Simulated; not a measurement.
# CsSe3: one candidate structure

Aim: relax CsSe3 from this start, A15 type (Pm-3n, No. 223), and see where it ends.

Method: DFT PBE, scalar-relativistic, plane waves, PAW.

**1. The system as given**

The structure is cubic, space group Pm-3n (No. 223). Conventional cell: a = 6.355 Å, b = 6.355 Å, c = 6.355 Å, α = 90.00°, β = 90.00°, γ = 90.00°. Cs (site symmetry m-3) is surrounded by 12 Se at 3.55 Å. Se (site symmetry -4m2) is surrounded by 2 Se at 3.18 Å and 4 Cs at 3.55 Å.

As a file:

```xyz
8
Lattice="6.3552 0.0000 0.0000 0.0000 6.3552 0.0000 0.0000 0.0000 6.3552" Properties=species:S:1:pos:R:3 pbc="T T T"
Cs    0.0000    0.0000    0.0000
Cs    3.1776    3.1776    3.1776
Se    0.0000    3.1776    1.5888
Se    0.0000    3.1776    4.7664
Se    1.5888    0.0000    3.1776
Se    4.7664    0.0000    3.1776
Se    3.1776    4.7664    0.0000
Se    3.1776    1.5888    0.0000
```

**2. Probe: one point at the start**

Contents of input.yaml:

```yaml
crystal:
  lattice:
    - [6.3551818775, 0.0, 0.0]
    - [0.0, 6.3551818775, 0.0]
    - [0.0, 0.0, 6.3551818775]
  atoms:
    - { symbol: Cs, position: [0.0, 0.0, 0.0] }
    - { symbol: Cs, position: [0.5, 0.5, 0.5] }
    - { symbol: Se, position: [0.0, 0.5, 0.25] }
    - { symbol: Se, position: [0.0, 0.5, 0.75] }
    - { symbol: Se, position: [0.25, 0.0, 0.5] }
    - { symbol: Se, position: [0.75, 0.0, 0.5] }
    - { symbol: Se, position: [0.5, 0.75, 0.0] }
    - { symbol: Se, position: [0.5, 0.25, 0.0] }
basis:
  ecutwfc: 420
kpoints:
  mp_grid: { grid: [4, 4, 4] }
hamiltonian:
  xc: pbe
scf:
  occupations: { method: gaussian, width: 0.1 }
  lower_state_search: "off"
output:
  forces: true
  stress: true
  eigenvalues: true
```

The run is started by

```bash
> dft run input.yaml --threads 1 --pin off --max-ram 2560MiB --backend cpu --events-out ev --progress --plain --runs-dir out
```

Standard output (excerpt; [...] marks lines left out):

```text
Warning: RAYON_NUM_THREADS=1 ignored (pool sized by the plan → 1); use --threads N
[...]
Pseudopotentials: kind: paw
Pseudopotential: Cs, paw, valence charge 9, recommended cutoff 420 eV (normal), Cs.paw
Pseudopotential: Se, paw, valence charge 16, recommended cutoff 420 eV (normal), Se.paw
Functional definition: PBE
[...]
Crystal: 8 atoms, lattice volume = 256.675 Å³
Basis set: ecut = 420 eV, 4945 PW (Γ), exchange–correlation on 90×90×90 points (8 copies of the dense FFT grid, shifted against one another)
Bands: 69, of which v1, the nominal top of the filled ones, is band 57 counted from 1 (56 counted from 0)
Symmetry: 48 space group operations
Space group: Pm-3n (ITA 223), of the structure as read, at distance tolerance 6.4e-5 Å
[...]
Entropy (-TS):   -0.071554 eV (-8.944 meV/atom)
Fermi energy:    5.372337 eV
[...]
--- Forces (eV/Å), atoms counted from 1 ---
  atom   1  Cs    -0.00000000     0.00000000     0.00000000
  atom   2  Cs     0.00000000    -0.00000000     0.00000000
  atom   3  Se     0.00000000     0.00000000     0.00000000
  atom   4  Se     0.00000000     0.00000000     0.00000000
  atom   5  Se    -0.00000000    -0.00000000     0.00000000
  atom   6  Se    -0.00000000     0.00000000     0.00000000
  atom   7  Se     0.00000000    -0.00000000     0.00000000
  atom   8  Se    -0.00000000     0.00000000     0.00000000
[...]
--- Stress (GPa, compression-positive) ---
       -2.170657      -0.000000       0.000000
        0.000000      -2.170657       0.000000
        0.000000      -0.000000      -2.170657
  P = ⅓ Tr σ = -2.1707 GPa (-21.707 kbar)
--- Band table (eV; the first three rows and the last of 10) ---
[...]
```

Wall time 11 s (1 thread of Intel Xeon Platinum 8375C at 2.90GHz (Ice Lake), shared host); peak memory 0.59 GiB.

The probe gives pressure -2.2 GPa, largest force 0.00 eV/Å, gap on this mesh none (metal). By this gap the next run takes a mesh of 6×6×6.

(Continued in part 2 of 3.)
